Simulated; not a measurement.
# HfBiO: what a guessed cell relaxes into, part 4 of 4

Where does this trial cell of HfBiO go when cell and atoms are let free?

DFT PBE, scalar-relativistic, plane waves, PAW. The steps go on from the part before.

## 5. Final relaxation

The end of the coarse run is made exact in the group found at a tolerance of 0.06 Å and reduced to its primitive cell.

input.yaml

```yaml
crystal:
  lattice:
    - [3.578448399, 0.0, 0.0]
    - [0.0, 3.578448399, 0.0]
    - [0.0, 0.0, 10.2364473938]
  atoms:
    - { symbol: Hf, position: [0.0, 0.5, 0.882746227] }
    - { symbol: Hf, position: [0.5, 0.0, 0.117253773] }
    - { symbol: Bi, position: [0.0, 0.5, 0.3199512988] }
    - { symbol: Bi, position: [0.5, 0.0, 0.6800487012] }
    - { symbol: O, position: [0.0, 0.0, 0.0] }
    - { symbol: O, position: [0.5, 0.5, 0.0] }
basis:
  ecutwfc: 420
kpoints:
  mp_grid: { grid: [10, 10, 4] }
hamiltonian:
  xc: pbe
scf:
  occupations: { method: gaussian, width: 0.1 }
output:
  forces: true
  stress: true
  eigenvalues: true
relax:
  adjacent_minimum: "off"
  f_tol: 0.01
  max_steps: 80
  cell: { stress_tol: 0.05 }
```

On the command line:

```
$ dft run input.yaml --threads 1 --pin off --max-ram 2560MiB --backend cpu --events-out ev --progress --plain --runs-dir out
```

The program printed:

```text
Warning: RAYON_NUM_THREADS=1 ignored (pool sized by the plan → 1); use --threads N
Engine: dft, x86_64-unknown-linux-gnu
Pseudopotentials: kind: paw
Pseudopotential: Hf, paw, valence charge 26, recommended cutoff 420 eV (normal), Hf.paw
Pseudopotential: Bi, paw, valence charge 15, recommended cutoff 420 eV (normal), Bi.paw
Pseudopotential: O, paw, valence charge 6, recommended cutoff 420 eV (normal), O.paw
Functional definition: PBE
  parameter kappa = 0.804
  parameter beta = 0.06672455060314922
  exchange = pbe_x(kappa = kappa, mu = beta*pi^2/3)
  correlation = pbe_c(beta = beta)
Crystal: 6 atoms, lattice volume = 131.081 Å³
Basis set: ecut = 420 eV, 2535 PW (Γ), exchange–correlation on 48×48×144 points (8 copies of the dense FFT grid, shifted against one another)
Bands: 57, of which v1, the nominal top of the filled ones, is band 47 counted from 1 (46 counted from 0)
Symmetry: 16 space group operations
Space group: P4/nmm (ITA 129), of the structure as read, at distance tolerance 5.1e-5 Å
k-points: 63 of 400
Non-local potential: Hf, projectors of the file, l = 0: 3, l = 1: 2, l = 2: 2, l = 3: 3
Non-local potential: Bi, projectors of the file, l = 0: 2, l = 1: 2, l = 2: 2, l = 3: 2
Non-local potential: O, projectors of the file, l = 0: 2, l = 1: 2, l = 2: 1
PAW form: soft (Blöchl's): semilocal exchange-correlation on the pseudo side does not see the compensation charge
PAW one-centre angular grid: Hf, 590 points (default); XC on 64 Gauss nodes
PAW one-centre angular grid: Bi, 590 points (default); XC on 64 Gauss nodes
PAW one-centre angular grid: O, 110 points (default); XC on 64 Gauss nodes
Initial density: superposition of atomic densities (neutral atoms: chi_scale 0, normalization atom), corrected by the library's trained network
Initial wavefunctions: pseudopotential atomic-orbital guess
Functional: x = pbe(κ = 0.804, μ = 0.2195149727645171), c = pbe(β = 0.06672455060314922)
SCF iter   1: F=—  HF=-57376.167215 eV  |F-HF|=—  |Δ(HF+E_count)|=         —  Δρ=3.82e-3  dr2=2.71e-2  ethr=1.77e-3  ⟨swp⟩=5.6  Hψ=11877  notcnv=0  defer=36
preconditioner: auto → LDOS  [metal: Δε(μ)=0.016 eV  Ē_g=16.067 eV  σ=0.100 eV  W_gap=0.09  n_scr=48 (ndim 8)  ℏωp=28.6 eV  f_vac=0.091  D(μ)=1.63/eV (n_scr^D=4)  β→1.0]
SCF iter   2: F=—  HF=-57376.168244 eV  |F-HF|=—  |Δ(HF+E_count)|=   1.03e-3  Δρ=3.00e-3  dr2=2.07e-2  ethr=2.88e-5  ⟨swp⟩=2.1  Hψ=6599  notcnv=0  defer=127
SCF iter   3: F=—  HF=-57376.165079 eV  |F-HF|=—  |Δ(HF+E_count)|=   3.17e-3  Δρ=1.21e-3  dr2=2.31e-3  ethr=2.20e-5  ⟨swp⟩=2.0  Hψ=5187  notcnv=0  defer=127
SCF iter   4: F=—  HF=-57376.164713 eV  |F-HF|=—  |Δ(HF+E_count)|=   3.65e-4  Δρ=1.67e-4  dr2=3.56e-5  ethr=2.46e-6  ⟨swp⟩=2.0  Hψ=5181  notcnv=0  defer=127
SCF iter   5: F=—  HF=-57376.164602 eV  |F-HF|=—  |Δ(HF+E_count)|=   1.11e-4  Δρ=4.82e-5  dr2=2.36e-6  ethr=3.79e-8  ⟨swp⟩=2.0  Hψ=6084  notcnv=0  defer=122
SCF iter   6: F=—  HF=-57376.164604 eV  |F-HF|=—  |Δ(HF+E_count)|=   1.70e-6  Δρ=2.19e-5  dr2=4.79e-7  ethr=2.51e-9  ⟨swp⟩=2.0  Hψ=6321  notcnv=0  defer=122
SCF iter   7: F=-57376.164604 eV  HF=-57376.164604 eV  |F-HF|=7.44e-9  |Δ(HF+E_count)|=   1.76e-7  Δρ=6.40e-6  dr2=4.53e-8  ethr=1.06e-10  ⟨swp⟩=10.6  Hψ=17795  notcnv=0
SCF 1 converged in 7 iterations: F = -57376.164604 eV  dr2 = 4.53e-8
relax step   1: F+E_penalty+E_count = -57376.16460368 eV  Δ(F+E_penalty+E_count) = +0.000e0 eV  max|allowed force component| = 1.429e-2 eV/Å  Δτ_max = 0.0000 Å  P = -0.305 GPa  Ω = 131.081 Å³  (7 SCF iters, dr2 threshold 1.00e-7 eV, accepted)
Crystal: 6 atoms, lattice volume = 130.130 Å³
Initial density: handed on by an earlier stage of this run
Initial wavefunctions: those handed on with the density
iter 1 solved again at ethr=3.00e-6 eV; its pass at ethr=3.10e-3 eV (dr2=2.82e-3 eV) is discarded
SCF iter   1: F=—  HF=-57376.166939 eV  |F-HF|=—  |Δ(HF+E_count)|=         —  Δρ=1.19e-3  dr2=2.66e-3  ethr=3.00e-6  ⟨swp⟩=2.2  Hψ=15086  notcnv=0
preconditioner: auto → LDOS  [metal: Δε(μ)=0.028 eV  Ē_g=16.059 eV  σ=0.100 eV  W_gap=0.16  n_scr=48 (ndim 8)  ℏωp=28.7 eV  f_vac=0.089  D(μ)=1.61/eV (n_scr^D=4)  β→1.0]
SCF iter   2: F=—  HF=-57376.167055 eV  |F-HF|=—  |Δ(HF+E_count)|=   1.16e-4  Δρ=1.18e-3  dr2=2.77e-3  ethr=2.83e-6  ⟨swp⟩=2.0  Hψ=7033  notcnv=0
SCF iter   3: F=—  HF=-57376.166376 eV  |F-HF|=—  |Δ(HF+E_count)|=   6.79e-4  Δρ=2.05e-4  dr2=4.56e-5  ethr=2.83e-6  ⟨swp⟩=2.0  Hψ=6422  notcnv=0
SCF iter   4: F=—  HF=-57376.166236 eV  |F-HF|=—  |Δ(HF+E_count)|=   1.40e-4  Δρ=9.35e-5  dr2=9.30e-6  ethr=4.85e-8  ⟨swp⟩=2.0  Hψ=5411  notcnv=0
SCF iter   5: F=-57376.166233 eV  HF=-57376.166234 eV  |F-HF|=9.55e-8  |Δ(HF+E_count)|=   2.38e-6  Δρ=1.62e-5  dr2=3.34e-7  ethr=5.94e-10  ⟨swp⟩=4.8  Hψ=16509  notcnv=0
SCF 2 converged in 5 iterations: F = -57376.166233 eV  dr2 = 3.34e-7
relax step   2: F+E_penalty+E_count = -57376.16623343 eV  Δ(F+E_penalty+E_count) = -1.630e-3 eV  max|allowed force component| = 3.144e-2 eV/Å  Δτ_max = 0.0095 Å  P = +0.141 GPa  Ω = 130.130 Å³  energy of the carried Pulay correction = +1.424e-3 eV  (5 SCF iters, dr2 threshold 5.58e-7 eV, accepted)
Crystal: 6 atoms, lattice volume = 130.641 Å³
iter 1 solved again at ethr=1.58e-6 eV; its pass at ethr=3.10e-3 eV (dr2=1.49e-3 eV) is discarded
SCF iter   1: F=—  HF=-57376.166553 eV  |F-HF|=—  |Δ(HF+E_count)|=         —  Δρ=8.45e-4  dr2=1.50e-3  ethr=1.58e-6  ⟨swp⟩=2.3  Hψ=15119  notcnv=0
preconditioner: auto → LDOS  [metal: Δε(μ)=0.023 eV  Ē_g=16.061 eV  σ=0.100 eV  W_gap=0.13  n_scr=48 (ndim 8)  ℏωp=28.7 eV  f_vac=0.093  D(μ)=1.65/eV (n_scr^D=4)  β→1.0]
SCF iter   2: F=—  HF=-57376.166538 eV  |F-HF|=—  |Δ(HF+E_count)|=   1.45e-5  Δρ=7.29e-4  dr2=1.10e-3  ethr=1.58e-6  ⟨swp⟩=2.0  Hψ=6425  notcnv=0
SCF iter   3: F=—  HF=-57376.166284 eV  |F-HF|=—  |Δ(HF+E_count)|=   2.55e-4  Δρ=1.95e-4  dr2=5.12e-5  ethr=1.17e-6  ⟨swp⟩=2.0  Hψ=6423  notcnv=0
SCF iter   4: F=—  HF=-57376.166147 eV  |F-HF|=—  |Δ(HF+E_count)|=   1.36e-4  Δρ=5.84e-5  dr2=3.90e-6  ethr=5.44e-8  ⟨swp⟩=2.0  Hψ=5382  notcnv=0
SCF iter   5: F=-57376.166146 eV  HF=-57376.166146 eV  |F-HF|=7.54e-8  |Δ(HF+E_count)|=   8.65e-7  Δρ=1.03e-5  dr2=2.12e-7  ethr=2.44e-10  ⟨swp⟩=5.0  Hψ=17022  notcnv=0
SCF 3 converged in 5 iterations: F = -57376.166146 eV  dr2 = 2.12e-7
relax step   3: F+E_penalty+E_count = -57376.16614618 eV  Δ(F+E_penalty+E_count) = +8.725e-5 eV  max|allowed force component| = 2.009e-2 eV/Å  Δτ_max = 0.0117 Å  P = +0.045 GPa  Ω = 130.641 Å³  energy of the carried Pulay correction = +6.574e-4 eV  (5 SCF iters, dr2 threshold 2.29e-7 eV, accepted)
Crystal: 6 atoms, lattice volume = 130.717 Å³
iter 1 solved again at ethr=5.69e-8 eV; its pass at ethr=3.10e-3 eV (dr2=5.34e-5 eV) is discarded
SCF iter   1: F=—  HF=-57376.166230 eV  |F-HF|=—  |Δ(HF+E_count)|=         —  Δρ=1.58e-4  dr2=5.30e-5  ethr=5.69e-8  ⟨swp⟩=2.3  Hψ=14460  notcnv=0
preconditioner: auto → LDOS  [metal: Δε(μ)=0.025 eV  Ē_g=16.058 eV  σ=0.100 eV  W_gap=0.14  n_scr=48 (ndim 8)  ℏωp=28.7 eV  f_vac=0.093  D(μ)=1.64/eV (n_scr^D=4)  β→1.0]
SCF iter   2: F=—  HF=-57376.166131 eV  |F-HF|=—  |Δ(HF+E_count)|=   9.92e-5  Δρ=1.72e-4  dr2=1.36e-4  ethr=5.64e-8  ⟨swp⟩=2.0  Hψ=6427  notcnv=0
SCF iter   3: F=—  HF=-57376.166112 eV  |F-HF|=—  |Δ(HF+E_count)|=   1.87e-5  Δρ=2.32e-5  dr2=1.39e-6  ethr=5.64e-8  ⟨swp⟩=2.0  Hψ=6059  notcnv=0
SCF iter   4: F=—  HF=-57376.166086 eV  |F-HF|=—  |Δ(HF+E_count)|=   2.63e-5  Δρ=1.35e-5  dr2=1.85e-7  ethr=1.48e-9  ⟨swp⟩=2.0  Hψ=6304  notcnv=0
SCF iter   5: F=-57376.166086 eV  HF=-57376.166086 eV  |F-HF|=8.39e-9  |Δ(HF+E_count)|=   6.27e-8  Δρ=2.75e-6  dr2=1.12e-8  ethr=2.68e-11  ⟨swp⟩=3.5  Hψ=16221  notcnv=0
SCF 4 converged in 5 iterations: F = -57376.166086 eV  dr2 = 1.12e-8
relax step   4: F+E_penalty+E_count = -57376.16608563 eV  Δ(F+E_penalty+E_count) = +6.055e-5 eV  max|allowed force component| = 5.845e-3 eV/Å  Δτ_max = 0.0023 Å  P = -0.025 GPa  Ω = 130.717 Å³  energy of the carried Pulay correction = +5.436e-4 eV  (5 SCF iters, dr2 threshold 2.52e-8 eV, accepted)
Initial wavefunctions: pseudopotential atomic-orbital guess (no wavefunctions were taken with the density)
iter 1 solved again at ethr=1.14e-7 eV; its pass at ethr=3.10e-3 eV (dr2=1.07e-4 eV) is discarded
SCF iter   1: F=—  HF=-57376.165643 eV  |F-HF|=—  |Δ(HF+E_count)|=         —  Δρ=3.33e-5  dr2=8.46e-8  ethr=1.14e-7  ⟨swp⟩=4.0  Hψ=22608  notcnv=0
SCF iter   2: F=—  HF=-57376.165542 eV  |F-HF|=—  |Δ(HF+E_count)|=   1.01e-4  Δρ=5.58e-6  dr2=2.30e-8  ethr=9.00e-11  ⟨swp⟩=3.0  Hψ=7511  notcnv=0
SCF iter   3: F=—  HF=-57376.165542 eV  |F-HF|=—  |Δ(HF+E_count)|=   1.77e-8  Δρ=4.06e-6  dr2=1.88e-8  ethr=2.45e-11  ⟨swp⟩=2.0  Hψ=6550  notcnv=0
SCF iter   4: F=—  HF=-57376.165542 eV  |F-HF|=—  |Δ(HF+E_count)|=   5.63e-9  Δρ=1.50e-6  dr2=2.44e-9  ethr=2.00e-11  ⟨swp⟩=2.0  Hψ=5097  notcnv=0
SCF iter   5: F=—  HF=-57376.165542 eV  |F-HF|=—  |Δ(HF+E_count)|=  1.60e-10  Δρ=4.66e-7  dr2=2.43e-10  ethr=2.59e-12  ⟨swp⟩=2.0  Hψ=6546  notcnv=0
SCF iter   6: F=-57376.165542 eV  HF=-57376.165542 eV  |F-HF|=7.28e-12  |Δ(HF+E_count)|=  1.46e-11  Δρ=4.81e-8  dr2=2.39e-12  ethr=1.00e-12  ⟨swp⟩=6.1  Hψ=13855  notcnv=0
SCF 5 converged in 6 iterations: F = -57376.165542 eV  dr2 = 2.39e-12
relax step   5: F+E_penalty+E_count = -57376.16554208 eV  Δ(F+E_penalty+E_count) = +5.435e-4 eV  max|allowed force component| = 5.868e-3 eV/Å  Δτ_max = 0.0000 Å  P = -0.032 GPa  Ω = 130.717 Å³  stress off target by 3.23e-2 GPa  SCF on the basis re-selected at this cell (its energy is not comparable with the rows above)  (6 SCF iters)
basis re-selected at this cell: Δ(F+E_penalty+E_count) = +5.435e-4 eV, ΔP = -0.007 GPa vs the last step (what re-selecting the basis moved, of the pressure what is left beyond the Pulay correction that the steps carried, after the strain that the cell walked since its last selection, with what the two solves' SCF thresholds leave and, on support functions, any second-order correction that the steps lacked; it is no measure of the basis error at this ecutwfc). This SCF's stress stands 3.23e-2 GPa from its target on what of the cell is left free (relax.cell.stress_tol is 5.00e-2 GPa) and its largest allowed force component is 5.87e-3 eV/Å (relax.f_tol is 1.00e-2 eV/Å): within both
SCF converged after 6 iterations
Free energy (F): -57376.165542 eV
Harris-Foulkes:  -57376.165542 eV  (|F-HF|=7.28e-12)
Internal energy: -57376.157360 eV  (E = F + TS)
E sigma→0 (E₀):  -57376.161451 eV
Entropy (-TS):   -0.008182 eV (-1.364 meV/atom)
Fermi energy:    13.505733 eV
--- Per-component energies (eV) ---
  E_band       = -439.052518
  E_kinetic    = 1796.680409
  E_local      = -24070.645168  (includes V_loc(G=0)·N_el)
  E_nonlocal   = -1274.226739
  E_hartree    = 10953.368538
  E_xc         = -1048.178039
  E_vxc        = -1006.806637  (∫ρ·V_xc dr)
  E_paw        = -35495.281628  (= ΣΔE_a)
  E_vpaw       = 2209.204554  (= ΣTr[D̂ρ^β])
  E_aug_tail   = 0.004064  (compensation charges beyond the density's cutoff)
  E_ewald      = -8237.878796
  E_smearing   = -0.008182  (= −TS)
  E_closure    = -0.000000  (closes the sum)
  Σ components = -57376.165542   (vs F -57376.165542, Δ=0.00e0)
--- Forces (eV/Å), atoms counted from 1 ---
  atom   1  Hf     0.00000000     0.00000000    -0.00561594
  atom   2  Hf     0.00000000     0.00000000     0.00561594
  atom   3  Bi     0.00000000     0.00000000    -0.00586803
  atom   4  Bi     0.00000000     0.00000000     0.00586803
  atom   5  O      0.00000000     0.00000000    -0.00000000
  atom   6  O      0.00000000     0.00000000     0.00000000
  max |Σ_I F_I| component: 8.67e-19 eV/Å
--- Stress (GPa, compression-positive) ---
       -0.032315       0.000000       0.000000
        0.000000      -0.032315       0.000000
        0.000000       0.000000      -0.031559
  P = ⅓ Tr σ = -0.0321 GPa (-0.321 kbar)
--- Band table (eV; the first three rows and the last of 63) ---
  k-point 0: bands = ["-50.3234", "-50.3089", "-19.2195", "-18.9706", "-18.9706", "-18.8921", "-18.8774", "-18.8774", "-9.1154", "-9.1141", "-8.9975", "-8.9968", "-8.9605", "-8.9583", "-8.9437", "-8.9437", "-8.9396", "-8.9396", "-7.8633", "-6.7768", "-0.2581", "-0.2494", "-0.2494", "-0.2418", "-0.2365", "-0.2365", "-0.2234", "-0.2234", "-0.2197", "-0.2164", "-0.2110", "-0.2110", "-0.1997", "-0.1265", "1.7046", "1.7808", "5.2304", "5.3605", "5.3605", "6.1482", "8.6251", "8.6251", "9.6530", "12.2428", "13.9298", "14.2893", "14.3034", "14.5495", "14.5495", "14.7351", "14.7351", "14.7570", "15.8329", "16.3336", "16.8435", "18.4391", "18.4391"]
  k-point 1: bands = ["-50.3234", "-50.3089", "-19.2195", "-18.9706", "-18.9706", "-18.8921", "-18.8774", "-18.8774", "-9.1154", "-9.1141", "-8.9975", "-8.9968", "-8.9602", "-8.9586", "-8.9437", "-8.9437", "-8.9395", "-8.9395", "-7.8633", "-6.7768", "-0.2581", "-0.2494", "-0.2494", "-0.2419", "-0.2365", "-0.2365", "-0.2234", "-0.2234", "-0.2197", "-0.2163", "-0.2110", "-0.2110", "-0.1997", "-0.1265", "1.6104", "1.8894", "5.1826", "5.3605", "5.3605", "6.1479", "8.6249", "8.6249", "9.9467", "11.6739", "14.1170", "14.2898", "14.3081", "14.5634", "14.5634", "14.7254", "14.7254", "14.7570", "15.8329", "16.8260", "16.8391", "18.2705", "18.2705"]
  k-point 2: bands = ["-50.3234", "-50.3089", "-19.2195", "-18.9706", "-18.9706", "-18.8921", "-18.8774", "-18.8774", "-9.1153", "-9.1142", "-8.9975", "-8.9968", "-8.9598", "-8.9591", "-8.9437", "-8.9437", "-8.9395", "-8.9395", "-7.8633", "-6.7768", "-0.2582", "-0.2494", "-0.2494", "-0.2418", "-0.2365", "-0.2365", "-0.2234", "-0.2234", "-0.2197", "-0.2162", "-0.2110", "-0.2110", "-0.1997", "-0.1265", "1.5627", "1.9518", "5.1354", "5.3607", "5.3607", "6.1481", "8.6246", "8.6246", "10.6425", "10.7833", "14.2220", "14.2904", "14.3129", "14.5792", "14.5792", "14.7136", "14.7136", "14.7570", "15.8329", "16.8355", "17.7019", "18.1625", "18.1625"]
  k-point 62: bands = ["-50.3070", "-50.3070", "-19.2597", "-19.2597", "-18.9992", "-18.9992", "-18.9682", "-18.9682", "-9.0725", "-9.0725", "-8.9801", "-8.9801", "-8.9733", "-8.9733", "-8.9293", "-8.9293", "-8.8906", "-8.8906", "-6.9155", "-6.9155", "-0.2427", "-0.2427", "-0.2423", "-0.2423", "-0.2402", "-0.2402", "-0.2334", "-0.2334", "-0.2227", "-0.2227", "-0.2225", "-0.2225", "-0.1965", "-0.1965", "3.9192", "3.9192", "4.9387", "4.9387", "7.4639", "7.4639", "8.8457", "8.8457", "10.1039", "10.1039", "10.3275", "10.3275", "12.2410", "12.2410", "14.2589", "14.2589", "15.4967", "15.4967", "16.1273", "16.1273", "16.2378", "16.2378", "17.8133"]
--- Relaxed structure (4 steps of the walk, 4 accepted, 1 SCFs on fresh bases) ---
  F+E_penalty+E_count = -57376.16554208 eV   max|allowed force component| = 5.868e-3 eV/Å   (the final SCF, on the basis selected at the relaxed cell)
  cell:  # Å, volume = 130.7168 Å³
    - [3.5705928861984986, 0.0, 0.0]
    - [0.0, 3.5705928861984986, 0.0]
    - [0.0, 0.0, 10.252998278638255]
  atoms:
    - { symbol: Hf, position: [-1.8080240890811488e-35, 0.5, 0.882589299555439] }
    - { symbol: Hf, position: [0.5, 1.051176795977412e-36, 0.11741070044456113] }
    - { symbol: Bi, position: [2.6489655258630785e-35, 0.5, 0.31995842942066527] }
    - { symbol: Bi, position: [0.5, 4.6251779023006135e-36, 0.6800415705793347] }
    - { symbol: O, position: [-1.051176795977412e-35, -8.409414367819296e-37, 5.6443310954357e-35] }
    - { symbol: O, position: [0.5, 0.5, 1.8814436984785666e-35] }
```

Wall time 4.2 min (1 thread of Intel Xeon at 2.50GHz (Skylake/Cascade Lake), shared host); peak memory 0.66 GiB.

Relaxation path:

| step | E - E(step 1) (eV/cell) | largest force component (eV/Å) | pressure (GPa) | volume (Å³) |
| --- | --- | --- | --- | --- |
| 1 | 0.0000 | 0.0143 | -0.30 | 131.08 |
| 2 | -0.0016 | 0.0314 | 0.14 | 130.13 |
| 3 | -0.0015 | 0.0201 | 0.04 | 130.64 |
| 4 | -0.0015 | 0.0058 | -0.03 | 130.72 |
| 5 | -0.0009 | 0.0059 | -0.03 | 130.72 |

Step 1 is the start. Step 5 repeats the geometry before it on a plane-wave basis chosen anew for that cell, so its energy need not be comparable with the rows above.

|  | before | after | change |
| --- | --- | --- | --- |
| a (Å) | 3.578 | 3.571 | -0.2 % |
| b (Å) | 3.578 | 3.571 | -0.2 % |
| c (Å) | 10.236 | 10.253 | +0.2 % |
| volume (Å³/atom) | 21.85 | 21.79 | -0.3 % |
| shortest distance (Å) | 2.155 | 2.153 | -0.1 % |
| space group (0.01 Å) | P4/nmm | P4/nmm | same |

Forces and stress were held to the start's 16 operations: a distortion of lower symmetry was not tested.

## 6. Changing settings: chi_scale 0.0

input.yaml

```yaml
crystal:
  lattice:
    - [3.5705928862, 0.0, 0.0]
    - [0.0, 3.5705928862, 0.0]
    - [0.0, 0.0, 10.2529982786]
  atoms:
    - { symbol: Hf, position: [0.0, 0.5, 0.8825892996] }
    - { symbol: Hf, position: [0.5, 0.0, 0.1174107004] }
    - { symbol: Bi, position: [0.0, 0.5, 0.3199584294] }
    - { symbol: Bi, position: [0.5, 0.0, 0.6800415706] }
    - { symbol: O, position: [0.0, 0.0, 0.0] }
    - { symbol: O, position: [0.5, 0.5, 0.0] }
basis:
  ecutwfc: 420
kpoints:
  mp_grid: { grid: [10, 10, 4] }
hamiltonian:
  xc: pbe
scf:
  occupations: { method: gaussian, width: 0.1 }
  initial_density: { chi_scale: 0.0 }
output:
  forces: true
  eigenvalues: true
  stress: true
```

On the command line:

```
$ dft run input.yaml --threads 1 --pin off --max-ram 2560MiB --backend cpu --events-out ev --progress --plain --runs-dir out
```

The program printed, shortened:

```text
Warning: RAYON_NUM_THREADS=1 ignored (pool sized by the plan → 1); use --threads N
[...]
[... 5 set-up lines as earlier in the session ...]
[...]
Crystal: 6 atoms, lattice volume = 130.717 Å³
[...]
  atom   3  Bi     0.00000000     0.00000000    -0.00586475
  atom   4  Bi    -0.00000000     0.00000000     0.00586475
  atom   5  O      0.00000000     0.00000000     0.00000000
  atom   6  O     -0.00000000     0.00000000     0.00000000
[...]
--- Stress (GPa, compression-positive) ---
       -0.032403       0.000000       0.000000
        0.000000      -0.032403       0.000000
        0.000000       0.000000      -0.031601
  P = ⅓ Tr σ = -0.0321 GPa (-0.321 kbar)
--- Band table (eV; the first three rows and the last of 63) ---
[...]
```

It took 51 s on 1 thread of Intel Xeon at 2.50GHz (Skylake/Cascade Lake), shared host; peak memory 0.62 GiB.

```tsv
run	ending	energy change	pressure (GPa)	gap (eV)	force (eV/Å)	cycles	time
step 5	converged	0	0.0	0.00	0.01	-	4.2 min
variant	converged	0.0 meV/atom	0.0	0.00	0.01	11	51 s
```

The changed start doesn't alter the result here (within 0.5 meV/atom).

## 7. What came out

This closing draws on all 4 parts. Changes of volume or cell count from the first structure of part 1.

| quantity | value |
| --- | --- |
| symmetry at the end (tolerance 0.05 Å) | space group P4/nmm (No. 129) |
| conventional cell | a = 3.571 Å, b = 3.571 Å, c = 10.253 Å, α = 90.00°, β = 90.00°, γ = 90.00° |
| volume | 21.79 Å³/atom |
| energy over the elements (uncorrected; H, N, O, F and Cl as molecules) | -1.73 eV/atom |
| gap on the mesh | none (metal) |

**Reading.** The space group P4/nmm (No. 129) is kept, and the volume per atom grows by 28.6 % from the first guess. It lies below the elements, which doesn't yet make it stable: competing phases were not computed in this session. No finished test with a distortion of lower symmetry is shown, so the end may be a saddle point. Spin-orbit coupling is left out for Bi, Hf. Layers here are held mostly by dispersion, which this level lacks, so their spacing and the stiffness across them are unreliable there.
